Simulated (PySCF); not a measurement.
# ReH4S4: ligand-field states

Aim: compute the ligand-field states of ReH4S4.

Programs: PySCF 2.14.0, with routines of our own; each step states its level. All values are computed. Atoms count from 0.

## Step 1: The system as given

9 atoms, charge 0, states of the metal's open shell are computed; geometry from: model geometry, bond lengths from ionic radii.

## Step 2: Ligand-field states: state-averaged CASSCF

What the job is given:

```
{"job": {"kind": "lf", "basis": {"metal": "x2c-TZVPall", "ligand": "x2c-SVPall"}, "nevpt": true}, "charge": 0, "metal": "Re", "open_shell": "d3"}
Re     0.000000     0.000000     0.000000
S      1.299038     1.299038     1.299038
H      0.509995     2.376756     1.443376
S     -1.299038    -1.299038     1.299038
H     -0.509995    -2.376756     1.443376
S     -1.299038     1.299038    -1.299038
H     -2.376756     0.509995    -1.443376
S      1.299038    -1.299038    -1.299038
H      2.376756    -0.509995    -1.443376
```

With the program's defaults for keys left out, this is: state-averaged CASSCF of the metal d shell, SC-NEVPT2 on the averaged canonical orbitals, state-interaction spin-orbit coupling.

Run with:

```sh
OMP_NUM_THREADS=1 python lf_run.py task.json out
```

One launch serves the whole session: the jobs run in the order shown.

The log of the run:

```text
basis functions 173, electrons 143, active (3e, 5o)
stage 1: DIIS on the effective Fock matrix, level shift 0.30
cycle   1  E = -18285.2948107719  dE = -1.829e+04  max|g| = 8.415e-01
cycle   2  E = -18283.7889876666  dE =  1.506e+00  max|g| = 9.265e-01
cycle   3  E = -18285.0941267078  dE = -1.305e+00  max|g| = 9.268e-01
cycle   4  E = -18286.4958201827  dE = -1.402e+00  max|g| = 1.346e-01
cycle   5  E = -18286.5357049539  dE = -3.988e-02  max|g| = 4.071e-02
cycle   6  E = -18286.5404701519  dE = -4.765e-03  max|g| = 1.536e-02
cycle   7  E = -18286.5422347251  dE = -1.765e-03  max|g| = 8.514e-03
cycle   8  E = -18286.5428207902  dE = -5.861e-04  max|g| = 4.558e-03
cycle   9  E = -18286.5429798954  dE = -1.591e-04  max|g| = 2.948e-03
cycle  10  E = -18286.5430310734  dE = -5.118e-05  max|g| = 1.936e-03
cycle  11  E = -18286.5430447009  dE = -1.363e-05  max|g| = 1.213e-03
cycle  12  E = -18286.5430484148  dE = -3.714e-06  max|g| = 7.036e-04
cycle  13  E = -18286.5430493584  dE = -9.437e-07  max|g| = 3.865e-04
cycle  14  E = -18286.5430496427  dE = -2.843e-07  max|g| = 2.106e-04
cycle  15  E = -18286.5430497380  dE = -9.530e-08  max|g| = 1.123e-04
cycle  16  E = -18286.5430497746  dE = -3.656e-08  max|g| = 7.036e-05
cycle  17  E = -18286.5430497863  dE = -1.167e-08  max|g| = 5.543e-05
cycle  18  E = -18286.5430497913  dE = -5.075e-09  max|g| = 3.832e-05
cycle  19  E = -18286.5430497931  dE = -1.735e-09  max|g| = 3.248e-05
cycle  20  E = -18286.5430497940  dE = -9.313e-10  max|g| = 2.567e-05
cycle  21  E = -18286.5430497945  dE = -4.984e-10  max|g| = 2.000e-05
cycle  22  E = -18286.5430497947  dE = -2.401e-10  max|g| = 1.618e-05
cycle  23  E = -18286.5430497949  dE = -1.382e-10  max|g| = 1.337e-05
cycle  24  E = -18286.5430497950  dE = -8.367e-11  max|g| = 1.178e-05
cycle  25  E = -18286.5430497950  dE = -4.366e-11  max|g| = 9.933e-06
converged average energy = -18286.5430497950

 mult deg   label        CASSCF/cm-1   NEVPT2/cm-1
   2   1   2A                  0.0           0.0
   2   2   2E               7224.3        8006.6
   4   2   4E               5608.1       13284.1
   2   1   2B               9372.2       16017.7
   2   1   2B              16263.4       17570.7
   4   1   4B              11606.4       18612.1
   4   1   4A              10423.3       19169.7
   2   2   2E              14182.2       20191.9
   2   2   2E              17289.7       22707.1
   2   1   2A              17995.2       23827.8
   2   1   2A              18463.4       25502.2
   4   2   4E              19961.1       26939.2
   2   1   2B              22943.2       27086.4
   2   1   2A              22056.6       27446.9
   2   1   2A              23600.9       28615.8
   2   1   2B              23887.4       28785.3
   2   2   2E              27437.5       32684.0
   2   2   2E              30212.3       34640.5
   4   1   4A              30073.5       38795.2
   4   2   4E              31501.0       42071.6
   2   2   2E              34135.6       42463.8
   2   1   2B              35634.6       42648.0
   2   1   2B              39266.8       42655.6
   2   1   2A              37050.8       44274.6
   2   1   2B              34682.3       44957.2
   2   1   2B              39133.6       45468.8
   4   1   4B              37459.0       46513.3
   2   1   2A              38254.8       47088.5
   2   2   2E              39915.5       48374.6
   2   2   2E              43343.9       48655.7
   2   2   2E              42284.7       50034.5
   2   1   2A              44646.8       50907.2
   2   1   2A              45781.8       52861.7
   2   1   2B              49282.0       53584.4
   2   1   2A              52835.9       56492.6
   2   1   2B              55051.3       57851.5
   2   2   2E              56837.1       60360.6

spin-orbit levels / cm-1
      0.00  x2  2A 0.88 2E 0.08
   9142.07  x2  2E 0.94
   9227.83  x2  2E 0.87 2A 0.08
  11908.45  x2  4E 0.69 2B 0.19 4B 0.05
  14189.51  x2  4E 0.89 4B 0.06
  14201.12  x2  4E 0.95
  14492.41  x2  4E 0.94
  17843.34  x2  2B 0.66 4B 0.14 4E 0.12
  18458.70  x2  2B 0.86 2E 0.05
  18868.35  x2  4B 0.58 2E 0.32 4E 0.05
  19912.54  x2  4A 0.48 2E 0.23 4B 0.12
  19971.80  x2  4A 0.88 4E 0.07
  20111.08  x2  4A 0.42 4B 0.32 2E 0.11
  22045.08  x2  2E 0.50 4B 0.25 2E 0.08
  22177.61  x2  2E 0.40 2E 0.36 2A 0.11
  23663.06  x2  2E 0.32 2E 0.25 4B 0.22
  23686.27  x2  2E 0.67 4B 0.08 2B 0.08
  25633.56  x2  2A 0.44 2A 0.30 4E 0.08
  26234.15  x2  4E 0.39 2A 0.29 2A 0.12
  26925.41  x2  2A 0.31 2A 0.31 2E 0.18
  28302.50  x2  4E 0.67 2B 0.23 2E 0.03
  28674.97  x2  4E 0.84 2B 0.07 2B 0.03
  29032.45  x2  4E 0.90 4A 0.07
  29410.54  x2  2B 0.55 4E 0.35 2B 0.05
  30176.74  x2  2A 0.57 2A 0.31 4E 0.05
  30905.28  x2  2B 0.82 2E 0.06 4E 0.04
  31094.65  x2  4E 0.40 2A 0.32 2A 0.25
  34373.45  x2  2E 0.95
  34672.84  x2  2E 0.88 2A 0.09
  36192.56  x2  2E 0.95
```

Wall time 30 s (1 thread of Arm Neoverse V1, shared host); peak memory 0.5 GiB.

Warnings kept with the result: an active orbital is not mainly the metal shell.

An active orbital is only 55 % metal, under the run's own bar for a metal shell, so levels, ζ, ground spin and magnetism of this run may not be those of the metal's shell and are not read here.

## Step 3: Ligand-field states: state-averaged CASSCF (bond length × 0.92)

What the job is given:

```
{"job": {"kind": "lf", "basis": {"metal": "x2c-TZVPall", "ligand": "x2c-SVPall"}, "nevpt": true, "reuse": true}, "charge": 0, "metal": "Re", "open_shell": "d3"}
Re     0.000000     0.000000     0.000000
S      1.195115     1.195115     1.195115
H      0.406072     2.272833     1.339453
S     -1.195115    -1.195115     1.195115
H     -0.406072    -2.272833     1.339453
S     -1.195115     1.195115    -1.195115
H     -2.272833     0.406072    -1.339453
S      1.195115    -1.195115    -1.195115
H      2.272833    -0.406072    -1.339453
```

With the program's defaults for keys left out, this is: state-averaged CASSCF of the metal d shell, SC-NEVPT2 on the averaged canonical orbitals, state-interaction spin-orbit coupling.

The log of the run:

```text
basis functions 173, electrons 143, active (3e, 5o)
start from the orbitals of the previous structure
stage 1: DIIS on the effective Fock matrix, level shift 0.30
cycle   1  E = -18279.4720451164  dE = -1.828e+04  max|g| = 7.916e+01
cycle   2  E = -18284.8725601025  dE = -5.401e+00  max|g| = 7.766e-01
cycle   3  E = -18285.7018961119  dE = -8.293e-01  max|g| = 6.144e-01
cycle   4  E = -18286.3457836040  dE = -6.439e-01  max|g| = 2.284e-01
cycle   5  E = -18286.4045462960  dE = -5.876e-02  max|g| = 4.866e-02
cycle   6  E = -18286.4079848501  dE = -3.439e-03  max|g| = 2.238e-02
cycle   7  E = -18286.4087997732  dE = -8.149e-04  max|g| = 1.214e-02
cycle   8  E = -18286.4090428804  dE = -2.431e-04  max|g| = 5.856e-03
cycle   9  E = -18286.4091234290  dE = -8.055e-05  max|g| = 3.361e-03
cycle  10  E = -18286.4091477440  dE = -2.432e-05  max|g| = 1.774e-03
cycle  11  E = -18286.4091547097  dE = -6.966e-06  max|g| = 1.013e-03
cycle  12  E = -18286.4091563971  dE = -1.687e-06  max|g| = 5.883e-04
cycle  13  E = -18286.4091568131  dE = -4.160e-07  max|g| = 3.410e-04
cycle  14  E = -18286.4091569338  dE = -1.207e-07  max|g| = 1.940e-04
cycle  15  E = -18286.4091569727  dE = -3.886e-08  max|g| = 1.046e-04
cycle  16  E = -18286.4091569833  dE = -1.056e-08  max|g| = 5.825e-05
cycle  17  E = -18286.4091569868  dE = -3.518e-09  max|g| = 3.211e-05
cycle  18  E = -18286.4091569880  dE = -1.179e-09  max|g| = 1.736e-05
cycle  19  E = -18286.4091569884  dE = -3.965e-10  max|g| = 1.020e-05
cycle  20  E = -18286.4091569885  dE = -1.346e-10  max|g| = 6.439e-06
converged average energy = -18286.4091569885

 mult deg   label        CASSCF/cm-1   NEVPT2/cm-1
   2   1   2A                  0.0           0.0
   2   2   2E               6487.2        7240.5
   2   1   2B              17697.2       17518.5
   4   2   4E              11236.1       18630.2
   2   1   2B              14406.8       20597.5
   4   1   4B              17000.7       23497.6
   2   2   2E              18891.0       24256.0
   2   2   2E              21590.1       26344.6
   4   1   4A              18560.7       26584.9
   2   1   2A              22415.4       27243.2
   2   1   2B              27196.2       30589.8
   2   1   2A              27064.8       30704.5
   2   1   2A              25615.2       31606.1
   2   1   2B              28207.7       31858.6
   4   2   4E              27258.1       33272.6
   2   1   2A              29957.8       34685.8
   2   2   2E              33893.7       37815.7
   2   2   2E              36832.9       39682.9
   4   1   4A              39294.2       46991.4
   2   1   2B              46577.9       49257.0
   2   1   2B              43539.8       49684.3
   2   2   2E              42163.2       49951.7
   2   1   2A              45751.6       51281.3
   2   1   2B              47729.1       52374.9
   4   2   4E              43538.4       52983.7
   2   1   2A              48013.5       54009.1
   2   1   2B              45874.0       54947.6
   2   2   2E              52553.6       55209.1
   4   1   4B              50628.5       56725.4
   2   2   2E              51045.5       57892.8
   2   1   2A              56179.2       59984.0
   2   2   2E              54224.1       59996.2
   2   1   2B              60395.3       62655.1
   2   1   2A              58315.2       64440.0
   2   1   2A              62690.0       64861.4
   2   1   2B              64745.6       65540.7
   2   2   2E              68835.9       70802.0

spin-orbit levels / cm-1
      0.00  x2  2A 0.92 2E 0.07
   7635.53  x2  2E 0.99
   8649.83  x2  2E 0.92 2A 0.07
  17479.59  x2  4E 0.64 2B 0.24 4B 0.05
  18172.41  x2  2B 0.91 4E 0.06
  18878.89  x2  4E 0.95
  18961.84  x2  4E 0.92 4B 0.06
  19509.54  x2  4E 0.92 2B 0.04
  22240.26  x2  2B 0.65 4E 0.20 4B 0.09
  23173.93  x2  4B 0.52 2E 0.37 4E 0.05
  24126.60  x2  2E 0.47 4B 0.38 4E 0.10
  25579.39  x2  2E 0.41 4B 0.41 2E 0.10
  25962.86  x2  2E 0.47 2E 0.30 2A 0.13
  26669.17  x2  4B 0.32 2E 0.30 2E 0.14
  26988.72  x2  4A 0.78 2E 0.08 4E 0.05
  27009.15  x2  4A 0.71 2E 0.17
  27218.58  x2  2E 0.55 4A 0.24 2B 0.05
  29024.98  x2  2A 0.73 2E 0.20
  31664.03  x2  2A 0.46 2A 0.38 4E 0.06
  31684.41  x2  2B 0.78 2B 0.13
  32074.93  x2  2A 0.53 2A 0.36 2E 0.03
  33197.07  x2  4E 0.54 2A 0.33 2A 0.10
  33575.65  x2  2B 0.61 4E 0.26 2E 0.06
  34122.52  x2  4E 0.72 2B 0.16 2B 0.07
  34379.55  x2  4E 0.94
  34893.81  x2  4E 0.91 4A 0.06
  37004.46  x2  2A 0.58 4E 0.38
  38510.27  x2  2E 0.99
  39664.15  x2  2E 0.89 2A 0.07
  40774.77  x2  2E 0.93
```

It took 20 s on 1 thread of Arm Neoverse V1, shared host; peak memory 0.51 GiB.

Warnings kept with the result: an active orbital is not mainly the metal shell.

An active orbital is only 44 % metal, under the run's own bar for a metal shell, so levels, ζ, ground spin and magnetism of this run may not be those of the metal's shell and are not read here.

## Step 4: Ligand-field states: state-averaged CASSCF (bond length × 0.96)

What the job is given:

```
{"job": {"kind": "lf", "basis": {"metal": "x2c-TZVPall", "ligand": "x2c-SVPall"}, "nevpt": true, "reuse": true}, "charge": 0, "metal": "Re", "open_shell": "d3"}
Re     0.000000     0.000000     0.000000
S      1.247076     1.247076     1.247077
H      0.458033     2.324795     1.391415
S     -1.247076    -1.247076     1.247077
H     -0.458033    -2.324795     1.391415
S     -1.247076     1.247076    -1.247077
H     -2.324795     0.458033    -1.391415
S      1.247076    -1.247076    -1.247077
H      2.324795    -0.458033    -1.391415
```

Level: state-averaged CASSCF of the metal d shell, SC-NEVPT2 on the averaged canonical orbitals, state-interaction spin-orbit coupling.

The log of the run:

```text
basis functions 173, electrons 143, active (3e, 5o)
start from the orbitals of the previous structure
stage 1: DIIS on the effective Fock matrix, level shift 0.30
cycle   1  E = -18284.0848132974  dE = -1.828e+04  max|g| = 4.705e+01
cycle   2  E = -18286.4176129446  dE = -2.333e+00  max|g| = 3.302e-01
cycle   3  E = -18286.4871721525  dE = -6.956e-02  max|g| = 7.233e-02
cycle   4  E = -18286.4946268360  dE = -7.455e-03  max|g| = 2.198e-02
cycle   5  E = -18286.4957867743  dE = -1.160e-03  max|g| = 1.302e-02
cycle   6  E = -18286.4960555626  dE = -2.688e-04  max|g| = 5.389e-03
cycle   7  E = -18286.4961435093  dE = -8.795e-05  max|g| = 3.926e-03
cycle   8  E = -18286.4961698735  dE = -2.636e-05  max|g| = 2.019e-03
cycle   9  E = -18286.4961772181  dE = -7.345e-06  max|g| = 1.182e-03
cycle  10  E = -18286.4961790485  dE = -1.830e-06  max|g| = 6.824e-04
cycle  11  E = -18286.4961795068  dE = -4.583e-07  max|g| = 3.904e-04
cycle  12  E = -18286.4961796299  dE = -1.231e-07  max|g| = 2.203e-04
cycle  13  E = -18286.4961796649  dE = -3.502e-08  max|g| = 1.221e-04
cycle  14  E = -18286.4961796762  dE = -1.124e-08  max|g| = 6.659e-05
cycle  15  E = -18286.4961796794  dE = -3.241e-09  max|g| = 3.563e-05
cycle  16  E = -18286.4961796805  dE = -1.077e-09  max|g| = 1.887e-05
cycle  17  E = -18286.4961796809  dE = -3.965e-10  max|g| = 9.714e-06
converged average energy = -18286.4961796809

 mult deg   label        CASSCF/cm-1   NEVPT2/cm-1
   2   1   2A                  0.0           0.0
   2   2   2E               6983.8        7628.3
   4   2   4E               8298.4       15853.9
   2   1   2B              17101.1       17459.8
   2   1   2B              11699.7       18230.5
   4   1   4B              14241.1       20956.7
   2   2   2E              16415.9       22140.9
   4   1   4A              14254.9       22694.8
   2   2   2E              19311.4       24475.7
   2   1   2A              20088.1       25384.3
   2   1   2A              21826.4       28504.4
   2   1   2B              24890.4       28794.7
   2   1   2A              24713.3       28977.7
   4   2   4E              23456.3       29934.7
   2   1   2B              26015.0       30281.4
   2   1   2A              26368.4       31533.4
   2   2   2E              30509.6       35126.8
   2   2   2E              33361.9       37038.3
   4   1   4A              34462.4       42752.1
   2   1   2B              42724.9       45404.8
   2   2   2E              37953.6       46070.5
   2   1   2B              39278.6       46091.2
   4   2   4E              37164.5       47293.8
   2   1   2A              41190.2       47670.5
   2   1   2B              43278.9       48859.0
   2   1   2B              39941.0       49970.2
   2   1   2A              43058.9       50583.1
   4   1   4B              43698.9       51429.3
   2   2   2E              47659.9       52277.0
   2   2   2E              45125.1       53015.6
   2   2   2E              47999.1       54369.3
   2   1   2A              50016.4       55241.1
   2   1   2B              54454.8       57985.3
   2   1   2A              51598.8       58305.1
   2   1   2A              57386.3       60450.3
   2   1   2B              59569.4       61534.0
   2   2   2E              62363.5       65300.1

spin-orbit levels / cm-1
      0.00  x2  2A 0.90 2E 0.07
   8453.26  x2  2E 0.98
   8953.66  x2  2E 0.90 2A 0.08
  14557.81  x2  4E 0.69 2B 0.22 4B 0.05
  16472.78  x2  4E 0.91 4B 0.06
  16603.37  x2  4E 0.95
  16654.94  x2  4E 0.92 2B 0.05
  18358.80  x2  2B 0.91 4E 0.05
  19967.50  x2  2B 0.66 4E 0.16 4B 0.12
  20944.35  x2  4B 0.56 2E 0.33 4E 0.05
  21965.01  x2  2E 0.43 4B 0.39 4E 0.10
  23223.13  x2  4A 0.89 4E 0.07
  23279.82  x2  4A 0.78 4B 0.08 2E 0.07
  23748.30  x2  2E 0.39 4B 0.27 4A 0.16
  23959.27  x2  2E 0.39 2E 0.38 2A 0.12
  25158.36  x2  2E 0.29 4B 0.27 2E 0.27
  25369.43  x2  2E 0.70 2B 0.07 4B 0.07
  27537.10  x2  2A 0.67 2E 0.20 2A 0.04
  28930.17  x2  2A 0.67 4E 0.10 2A 0.08
  29065.33  x2  4E 0.32 2A 0.29 2A 0.19
  30248.24  x2  2B 0.72 4E 0.14 2B 0.05
  31094.13  x2  4E 0.83 2B 0.12 2B 0.03
  31403.03  x2  2A 0.50 4E 0.23 2A 0.21
  31514.75  x2  4E 0.87 2B 0.07
  31795.80  x2  4E 0.88 4A 0.06
  32302.38  x2  2B 0.74 4E 0.09 2E 0.07
  33963.54  x2  2A 0.60 4E 0.35
  36345.60  x2  2E 0.98
  37052.95  x2  2E 0.89 2A 0.09
  38439.52  x2  2E 0.95
```

Run time: 19 s. Hardware: 1 thread of Arm Neoverse V1, shared host; peak memory 0.51 GiB.

Warnings kept with the result: an active orbital is not mainly the metal shell.

An active orbital is only 50 % metal, under the run's own bar for a metal shell, so levels, ζ, ground spin and magnetism of this run may not be those of the metal's shell and are not read here.

(Continued in part 2 of 2.)
